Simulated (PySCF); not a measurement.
# C₂H₉FGeSi: core binding energies at several levels of theory, part 2 of 3

PySCF 2.14.0. Atoms count from 0.

**6. Core-electron binding energies: PBE, X2C**

What the job is given:

```
{"job": {"kind": "xps", "xc": "PBE"}, "charge": 0, "multiplicity": 1}
C      1.663415    -0.825994    -0.301584
C      1.354458     0.650687    -0.272471
F      1.393629     1.103742     1.041387
Ge    -0.449259     1.126820    -0.957253
Si    -2.020414     0.359539     0.656330
H      1.707348    -1.190175    -1.339050
H      0.899251    -1.409220     0.235103
H      2.637130    -1.021485     0.174823
H      2.120668     1.212352    -0.835002
H     -0.533221     2.657267    -1.115974
H     -0.672359     0.475590    -2.338961
H     -1.828046     1.096517     1.940285
H     -3.421407     0.569308     0.178660
H     -1.815515    -1.101566     0.902920
```

Method: delta-SCF UKS PBE, pcX-2 on the ionised atom, pcseg-1 elsewhere, spin-free X2C.

Log:

```text
ground state, core basis on atom 0 (C), 163 functions
  cycle   1  E = -2564.85040099  |g| = 4.92e-01
  cycle   2  E = -2564.76686790  |g| = 8.22e-01
  cycle   3  E = -2564.90137885  |g| = 1.07e-01
  cycle   4  E = -2564.90310805  |g| = 5.07e-02
  cycle   5  E = -2564.90364533  |g| = 6.84e-03
  cycle   6  E = -2564.90364998  |g| = 4.33e-03
  cycle   7  E = -2564.90365816  |g| = 6.00e-04
  cycle   8  E = -2564.90365894  |g| = 1.36e-04
  E(ground) = -2564.90729455 Eh
hole in C 1s of atom 0
  cycle   1  E = -2553.68980490  |g| = 1.52e+00
  cycle   2  E = -2552.68470066  |g| = 2.05e+00
  cycle   3  E = -2554.17300219  |g| = 4.11e-01
  cycle   4  E = -2554.19883870  |g| = 3.56e-01
  cycle   5  E = -2554.24168070  |g| = 5.42e-02
  cycle   6  E = -2554.24284249  |g| = 1.04e-02
  cycle   7  E = -2554.24291823  |g| = 3.23e-03
  cycle   8  E = -2554.24292384  |g| = 1.27e-03
  cycle   9  E = -2554.24292350  |g| = 4.02e-04
  E(ion) = -2554.24658121 Eh   <S^2> = 0.7603   hole on atom = 1.000   binding energy = 290.093 eV
ground state, core basis on atom 1 (C), 163 functions
  cycle   1  E = -2564.90762914  |g| = 7.54e-02
  cycle   2  E = -2564.90726310  |g| = 4.96e-02
  cycle   3  E = -2564.90727996  |g| = 4.95e-02
  cycle   4  E = -2564.90776467  |g| = 5.00e-03
  cycle   5  E = -2564.90777101  |g| = 8.49e-04
  cycle   6  E = -2564.90777164  |g| = 1.99e-04
  E(ground) = -2564.91183399 Eh
hole in C 1s of atom 1
  cycle   1  E = -2553.62123787  |g| = 1.53e+00
  cycle   2  E = -2549.58943171  |g| = 2.90e+00
  cycle   3  E = -2553.82465094  |g| = 8.73e-01
  cycle   4  E = -2554.09052184  |g| = 5.52e-01
  cycle   5  E = -2554.18287235  |g| = 1.77e-01
  cycle   6  E = -2554.19541274  |g| = 3.62e-02
  cycle   7  E = -2554.19628243  |g| = 8.16e-03
  cycle   8  E = -2554.19631952  |g| = 2.85e-03
  cycle   9  E = -2554.19632383  |g| = 6.85e-04
  cycle  10  E = -2554.19632236  |g| = 1.90e-04
  E(ion) = -2554.20036950 Eh   <S^2> = 0.7632   hole on atom = 1.000   binding energy = 291.474 eV
ground state, core basis on atom 2 (F), 163 functions
  cycle   1  E = -2564.95360082  |g| = 1.40e-01
  cycle   2  E = -2564.95257184  |g| = 9.26e-02
  cycle   3  E = -2564.95247575  |g| = 9.66e-02
  cycle   4  E = -2564.95391677  |g| = 2.75e-03
  cycle   5  E = -2564.95391964  |g| = 7.64e-04
  cycle   6  E = -2564.95392209  |g| = 2.14e-04
  E(ground) = -2564.95795413 Eh
hole in F 1s of atom 2
  cycle   1  E = -2538.64616249  |g| = 2.62e+00
  cycle   2  E = -2537.37501679  |g| = 2.70e+00
  cycle   3  E = -2539.04803553  |g| = 9.13e-01
  cycle   4  E = -2539.42365620  |g| = 5.31e-01
  cycle   5  E = -2539.56112062  |g| = 7.85e-02
  cycle   6  E = -2539.56293161  |g| = 3.30e-02
  cycle   7  E = -2539.56365630  |g| = 5.69e-03
  cycle   8  E = -2539.56367394  |g| = 9.62e-04
  cycle   9  E = -2539.56367429  |g| = 2.57e-04
  E(ion) = -2539.56804757 Eh   <S^2> = 0.7545   hole on atom = 1.000   binding energy = 690.895 eV
ground state, core basis on atom 4 (Si), 174 functions
  cycle   1  E = -2564.96699845  |g| = 2.68e-01
  cycle   2  E = -2564.96663747  |g| = 6.83e-02
  cycle   3  E = -2564.96555247  |g| = 1.03e-01
  cycle   4  E = -2564.96725709  |g| = 1.33e-02
  cycle   5  E = -2564.96728970  |g| = 2.50e-03
  cycle   6  E = -2564.96728506  |g| = 4.89e-04
  E(ground) = -2564.97102457 Eh
hole in Si 1s of atom 4
  cycle   1  E = -2496.14258979  |g| = 4.42e+00
  cycle   2  E = -2495.51345894  |g| = 2.51e+00
  cycle   3  E = -2496.33237247  |g| = 1.08e+00
  cycle   4  E = -2497.11967218  |g| = 4.39e-01
  cycle   5  E = -2497.21167744  |g| = 2.40e-01
  cycle   6  E = -2497.24040191  |g| = 5.28e-02
  cycle   7  E = -2497.24124885  |g| = 3.17e-02
  cycle   8  E = -2497.24159575  |g| = 5.65e-03
  cycle   9  E = -2497.24161158  |g| = 9.30e-04
  cycle  10  E = -2497.24161235  |g| = 2.32e-04
  E(ion) = -2497.24536498 Eh   <S^2> = 0.7515   hole on atom = 1.000   binding energy = 1842.909 eV
hole in Si 2p of atom 4
  cycle   1  E = -2560.72815899  |g| = 1.23e+00
  cycle   2  E = -2560.26129552  |g| = 1.35e+00
  cycle   3  E = -2560.98147963  |g| = 3.42e-01
  cycle   4  E = -2561.05566957  |g| = 1.59e-01
  cycle   5  E = -2561.06576192  |g| = 8.56e-02
  cycle   6  E = -2561.06974826  |g| = 1.47e-02
  cycle   7  E = -2561.06982686  |g| = 5.78e-03
  cycle   8  E = -2561.06984363  |g| = 1.17e-03
  cycle   9  E = -2561.06984262  |g| = 2.35e-04
  E(ion) = -2561.07357264 Eh   <S^2> = 0.7522   hole on atom = 1.002   binding energy = 106.055 eV
  2p3/2 = 105.834 eV   2p1/2 = 106.457 eV
```

It took 25 s on 1 thread of Arm Neoverse V2, shared host; peak memory 0.73 GiB.

Binding energies by hole, beside the orbital energy of the ground state; the difference holds orbital relaxation and, for a density functional, its self-interaction error:

```
       hole  stands for                environment  ΔSCF (eV; 2p as the shell's mean)  −ε (eV)   ⟨S²⟩
  C1s on C0          C0              methyl carbon                             290.09    269.3  0.760
  C1s on C1          C1  sp3 CH bonded to F and Ge                             291.47    271.3  0.763
  F1s on F2          F2  fluorine on an sp3 carbon                             690.89    660.2  0.754
Si1s on Si4         Si4  silicon bonded to Ge, 3 H                            1842.91   1783.5  0.752
Si2p on Si4         Si4  silicon bonded to Ge, 3 H                             106.04     94.1  0.752
```

With the spin-orbit splitting: Si4 2p3/2 105.83, 2p1/2 106.46 eV. The table gives each 2p level as the mean over the whole 2p shell (two parts 2p3/2, one part 2p1/2), which differs a little from the single hole in the log.

**7. Core-electron binding energies: HF, X2C**

Settings changed since step 6:

```diff
@@ -1,2 +1,2 @@
-{"job": {"kind": "xps", "xc": "PBE"}, "charge": 0, "multiplicity": 1}
+{"job": {"kind": "xps", "xc": "HF"}, "charge": 0, "multiplicity": 1}
 C      1.663415    -0.825994    -0.301584
```

With the program's defaults for keys left out, this is: delta-SCF UKS HF, pcX-2 on the ionised atom, pcseg-1 elsewhere, spin-free X2C.

Log:

```text
ground state, core basis on atom 0 (C), 163 functions
  cycle   1  E = -2562.17094335  |g| = 5.38e-01
  cycle   2  E = -2562.24179576  |g| = 3.05e-01
  cycle   3  E = -2562.25961623  |g| = 6.15e-02
  cycle   4  E = -2562.26112709  |g| = 1.20e-02
  cycle   5  E = -2562.26118265  |g| = 3.42e-03
  cycle   6  E = -2562.26118782  |g| = 9.23e-04
  cycle   7  E = -2562.26118834  |g| = 2.23e-04
  E(ground) = -2562.26118834 Eh
hole in C 1s of atom 0
  cycle   1  E = -2551.02127071  |g| = 1.49e+00
  cycle   2  E = -2551.38873778  |g| = 7.38e-01
  cycle   3  E = -2551.56574159  |g| = 1.03e-01
  cycle   4  E = -2551.57005934  |g| = 2.61e-02
  cycle   5  E = -2551.57056940  |g| = 1.62e-02
  cycle   6  E = -2551.57099855  |g| = 8.48e-03
  cycle   7  E = -2551.57118195  |g| = 2.56e-03
  cycle   8  E = -2551.57119476  |g| = 8.61e-04
  cycle   9  E = -2551.57119602  |g| = 2.83e-04
  E(ion) = -2551.57119602 Eh   <S^2> = 0.7852   hole on atom = 1.000   binding energy = 290.890 eV
ground state, core basis on atom 1 (C), 163 functions
  cycle   1  E = -2562.26929558  |g| = 3.40e-02
  cycle   2  E = -2562.26946588  |g| = 6.70e-03
  cycle   3  E = -2562.26947649  |g| = 3.12e-03
  cycle   4  E = -2562.26947883  |g| = 6.26e-04
  cycle   5  E = -2562.26947900  |g| = 2.57e-04
  E(ground) = -2562.26947900 Eh
hole in C 1s of atom 1
  cycle   1  E = -2550.95360957  |g| = 1.49e+00
  cycle   2  E = -2551.25819696  |g| = 8.97e-01
  cycle   3  E = -2551.51662804  |g| = 1.55e-01
  cycle   4  E = -2551.52556890  |g| = 4.94e-02
  cycle   5  E = -2551.52674544  |g| = 1.92e-02
  cycle   6  E = -2551.52736321  |g| = 1.18e-02
  cycle   7  E = -2551.52777892  |g| = 5.63e-03
  cycle   8  E = -2551.52787658  |g| = 2.74e-03
  cycle   9  E = -2551.52789596  |g| = 1.53e-03
  cycle  10  E = -2551.52790238  |g| = 6.77e-04
  cycle  11  E = -2551.52790365  |g| = 2.18e-04
  E(ion) = -2551.52790365 Eh   <S^2> = 0.8024   hole on atom = 1.000   binding energy = 292.293 eV
ground state, core basis on atom 2 (F), 163 functions
  cycle   1  E = -2562.31529143  |g| = 4.00e-02
  cycle   2  E = -2562.31540789  |g| = 1.08e-02
  cycle   3  E = -2562.31542472  |g| = 5.44e-03
  cycle   4  E = -2562.31542952  |g| = 7.45e-04
  cycle   5  E = -2562.31542983  |g| = 2.48e-04
  E(ground) = -2562.31542983 Eh
hole in F 1s of atom 2
  cycle   1  E = -2536.01406258  |g| = 2.56e+00
  cycle   2  E = -2536.68632831  |g| = 1.18e+00
  cycle   3  E = -2536.91762436  |g| = 8.37e-02
  cycle   4  E = -2536.91957446  |g| = 1.84e-02
  cycle   5  E = -2536.91981372  |g| = 8.42e-03
  cycle   6  E = -2536.91986682  |g| = 2.63e-03
  cycle   7  E = -2536.91987341  |g| = 8.21e-04
  cycle   8  E = -2536.91987434  |g| = 3.06e-04
  E(ion) = -2536.91987434 Eh   <S^2> = 0.7618   hole on atom = 1.000   binding energy = 691.048 eV
ground state, core basis on atom 4 (Si), 174 functions
  cycle   1  E = -2562.32519148  |g| = 8.43e-02
  cycle   2  E = -2562.32552001  |g| = 2.97e-02
  cycle   3  E = -2562.32563813  |g| = 1.03e-02
  cycle   4  E = -2562.32565519  |g| = 6.84e-04
  cycle   5  E = -2562.32565545  |g| = 2.78e-04
  E(ground) = -2562.32565545 Eh
hole in Si 1s of atom 4
  cycle   1  E = -2493.38240677  |g| = 4.32e+00
  cycle   2  E = -2494.34104685  |g| = 1.02e+00
  cycle   3  E = -2494.44394367  |g| = 8.00e-02
  cycle   4  E = -2494.44568984  |g| = 1.46e-02
  cycle   5  E = -2494.44581776  |g| = 5.61e-03
  cycle   6  E = -2494.44585260  |g| = 3.01e-03
  cycle   7  E = -2494.44586777  |g| = 1.68e-03
  cycle   8  E = -2494.44587662  |g| = 7.72e-04
  cycle   9  E = -2494.44587847  |g| = 3.24e-04
  E(ion) = -2494.44587847 Eh   <S^2> = 0.7553   hole on atom = 1.000   binding energy = 1847.103 eV
hole in Si 2p of atom 4
  cycle   1  E = -2558.09343615  |g| = 1.20e+00
  cycle   2  E = -2558.39271143  |g| = 4.02e-01
  cycle   3  E = -2558.42277104  |g| = 2.74e-02
  cycle   4  E = -2558.42335189  |g| = 1.12e-02
  cycle   5  E = -2558.42349398  |g| = 6.05e-03
  cycle   6  E = -2558.42356105  |g| = 3.32e-03
  cycle   7  E = -2558.42358721  |g| = 1.55e-03
  cycle   8  E = -2558.42359476  |g| = 6.41e-04
  cycle   9  E = -2558.42359573  |g| = 2.78e-04
  E(ion) = -2558.42359573 Eh   <S^2> = 0.7637   hole on atom = 1.002   binding energy = 106.180 eV
  2p3/2 = 105.977 eV   2p1/2 = 106.570 eV
```

Wall time 37 s (1 thread of Arm Neoverse V2, shared host); peak memory 0.67 GiB.

Binding energies by hole, beside the orbital energy of the ground state; the difference holds orbital relaxation and, for a density functional, its self-interaction error:

```
       hole  stands for                environment  ΔSCF (eV; 2p as the shell's mean)  −ε (eV)   ⟨S²⟩
  C1s on C0          C0              methyl carbon                             290.89    305.9  0.785
  C1s on C1          C1  sp3 CH bonded to F and Ge                             292.29    307.9  0.802
  F1s on F2          F2  fluorine on an sp3 carbon                             691.05    715.7  0.762
Si1s on Si4         Si4  silicon bonded to Ge, 3 H                            1847.10   1876.0  0.755
Si2p on Si4         Si4  silicon bonded to Ge, 3 H                             106.17    115.2  0.764
```

With the spin-orbit splitting: Si4 2p3/2 105.98, 2p1/2 106.57 eV. The table gives each 2p level as the mean over the whole 2p shell (two parts 2p3/2, one part 2p1/2), which differs a little from the single hole in the log.

**8. X-ray photoelectron lines: SCAN, X2C**

Settings changed since step 7:

```diff
@@ -1,2 +1,2 @@
-{"job": {"kind": "xps", "xc": "HF"}, "charge": 0, "multiplicity": 1}
+{"job": {"kind": "xps", "basis": "pcX-1"}, "charge": 0, "multiplicity": 1}
 C      1.663415    -0.825994    -0.301584
```

Method: delta-SCF UKS SCAN, pcX-1 on the ionised atom, pcseg-1 elsewhere, spin-free X2C.

Log:

```text
ground state, core basis on atom 0 (C), 142 functions
  cycle   1  E = -2565.41271487  |g| = 4.74e-01
  cycle   2  E = -2565.35876622  |g| = 7.32e-01
  cycle   3  E = -2565.45639808  |g| = 9.36e-02
  cycle   4  E = -2565.45773037  |g| = 4.03e-02
  cycle   5  E = -2565.45808961  |g| = 6.22e-03
  cycle   6  E = -2565.45809596  |g| = 3.33e-03
  cycle   7  E = -2565.45809565  |g| = 4.84e-04
  E(ground) = -2565.62171740 Eh
hole in C 1s of atom 0
  cycle   1  E = -2554.21013227  |g| = 1.50e+00
  cycle   2  E = -2553.61343007  |g| = 1.75e+00
  cycle   3  E = -2554.71137530  |g| = 3.76e-01
  cycle   4  E = -2554.74280600  |g| = 2.63e-01
  cycle   5  E = -2554.76578747  |g| = 4.32e-02
  cycle   6  E = -2554.76644278  |g| = 8.43e-03
  cycle   7  E = -2554.76649252  |g| = 3.11e-03
  cycle   8  E = -2554.76649794  |g| = 1.37e-03
  cycle   9  E = -2554.76649866  |g| = 7.81e-04
  cycle  10  E = -2554.76650119  |g| = 3.01e-04
  E(ion) = -2554.92903072 Eh   <S^2> = 0.7671   hole on atom = 1.000   binding energy = 290.963 eV
ground state, core basis on atom 1 (C), 142 functions
  cycle   1  E = -2565.45729268  |g| = 4.50e-02
  cycle   2  E = -2565.45693553  |g| = 5.81e-02
  cycle   3  E = -2565.45771816  |g| = 6.95e-03
  cycle   4  E = -2565.45772398  |g| = 4.95e-03
  cycle   5  E = -2565.45773388  |g| = 6.62e-04
  cycle   6  E = -2565.45773169  |g| = 2.36e-04
  E(ground) = -2565.62104597 Eh
hole in C 1s of atom 1
  cycle   1  E = -2554.13550979  |g| = 1.51e+00
  cycle   2  E = -2550.58013541  |g| = 2.65e+00
  cycle   3  E = -2554.36000544  |g| = 8.50e-01
  cycle   4  E = -2554.63282549  |g| = 4.67e-01
  cycle   5  E = -2554.70233295  |g| = 1.60e-01
  cycle   6  E = -2554.71157647  |g| = 2.80e-02
  cycle   7  E = -2554.71211415  |g| = 6.96e-03
  cycle   8  E = -2554.71214873  |g| = 3.11e-03
  cycle   9  E = -2554.71215661  |g| = 1.69e-03
  cycle  10  E = -2554.71215990  |g| = 5.87e-04
  cycle  11  E = -2554.71216040  |g| = 2.01e-04
  E(ion) = -2554.87575310 Eh   <S^2> = 0.7740   hole on atom = 1.000   binding energy = 292.394 eV
ground state, core basis on atom 2 (F), 142 functions
  cycle   1  E = -2565.45432597  |g| = 4.39e-02
  cycle   2  E = -2565.45393161  |g| = 5.01e-02
  cycle   3  E = -2565.45457328  |g| = 1.25e-02
  cycle   4  E = -2565.45460393  |g| = 5.05e-03
  cycle   5  E = -2565.45460753  |g| = 7.81e-04
  cycle   6  E = -2565.45460835  |g| = 1.54e-04
  E(ground) = -2565.62022518 Eh
hole in F 1s of atom 2
  cycle   1  E = -2539.12716402  |g| = 2.57e+00
  cycle   2  E = -2538.72520301  |g| = 2.24e+00
  cycle   3  E = -2539.84707527  |g| = 5.52e-01
  cycle   4  E = -2539.94444927  |g| = 3.56e-01
  cycle   5  E = -2540.01345112  |g| = 5.11e-02
  cycle   6  E = -2540.01444133  |g| = 1.51e-02
  cycle   7  E = -2540.01459308  |g| = 3.29e-03
  cycle   8  E = -2540.01459844  |g| = 1.09e-03
  cycle   9  E = -2540.01460065  |g| = 3.11e-04
  E(ion) = -2540.18537099 Eh   <S^2> = 0.7565   hole on atom = 1.000   binding energy = 692.118 eV
ground state, core basis on atom 4 (Si), 154 functions
  cycle   1  E = -2565.55370587  |g| = 1.82e-01
  cycle   2  E = -2565.55357312  |g| = 5.31e-02
  cycle   3  E = -2565.55321911  |g| = 6.72e-02
  cycle   4  E = -2565.55393596  |g| = 7.51e-03
  cycle   5  E = -2565.55394505  |g| = 1.48e-03
  cycle   6  E = -2565.55394448  |g| = 1.53e-04
  E(ground) = -2565.67556869 Eh
hole in Si 1s of atom 4
  cycle   1  E = -2496.62744738  |g| = 4.35e+00
  cycle   2  E = -2496.76665240  |g| = 2.08e+00
  cycle   3  E = -2497.35435854  |g| = 6.95e-01
  cycle   4  E = -2497.64679577  |g| = 2.67e-01
  cycle   5  E = -2497.68990655  |g| = 1.14e-01
  cycle   6  E = -2497.69542663  |g| = 3.61e-02
  cycle   7  E = -2497.69587642  |g| = 1.33e-02
  cycle   8  E = -2497.69593954  |g| = 4.40e-03
  cycle   9  E = -2497.69595036  |g| = 9.82e-04
  cycle  10  E = -2497.69595232  |g| = 1.86e-04
  E(ion) = -2497.82589183 Eh   <S^2> = 0.7524   hole on atom = 1.000   binding energy = 1846.284 eV
hole in Si 2p of atom 4
  cycle   1  E = -2561.28375658  |g| = 1.23e+00
  cycle   2  E = -2561.15044354  |g| = 1.06e+00
  cycle   3  E = -2561.57361203  |g| = 2.31e-01
  cycle   4  E = -2561.60880865  |g| = 1.01e-01
  cycle   5  E = -2561.61353803  |g| = 5.02e-02
  cycle   6  E = -2561.61475530  |g| = 8.66e-03
  cycle   7  E = -2561.61477221  |g| = 4.43e-03
  cycle   8  E = -2561.61478009  |g| = 7.75e-04
  cycle   9  E = -2561.61478443  |g| = 1.91e-04
  E(ion) = -2561.74825153 Eh   <S^2> = 0.7520   hole on atom = 1.002   binding energy = 106.868 eV
  2p3/2 = 106.667 eV   2p1/2 = 107.287 eV
```

Wall time 34 s (1 thread of Arm Neoverse V2, shared host); peak memory 0.56 GiB.

The holes in one table. −ε is the ground-state orbital energy:

```
       hole  stands for                environment  ΔSCF (eV; 2p as the shell's mean)  −ε (eV)   ⟨S²⟩
  C1s on C0          C0              methyl carbon                             290.96    273.7  0.767
  C1s on C1          C1  sp3 CH bonded to F and Ge                             292.39    275.7  0.774
  F1s on F2          F2  fluorine on an sp3 carbon                             692.12    665.9  0.756
Si1s on Si4         Si4  silicon bonded to Ge, 3 H                            1846.28   1793.4  0.752
Si2p on Si4         Si4  silicon bonded to Ge, 3 H                             106.87     96.3  0.752
```

With the spin-orbit splitting: Si4 2p3/2 106.67, 2p1/2 107.29 eV. The table gives each 2p level as the mean over the whole 2p shell (two parts 2p3/2, one part 2p1/2), which differs a little from the single hole in the log.

(Continued in part 3 of 3.)
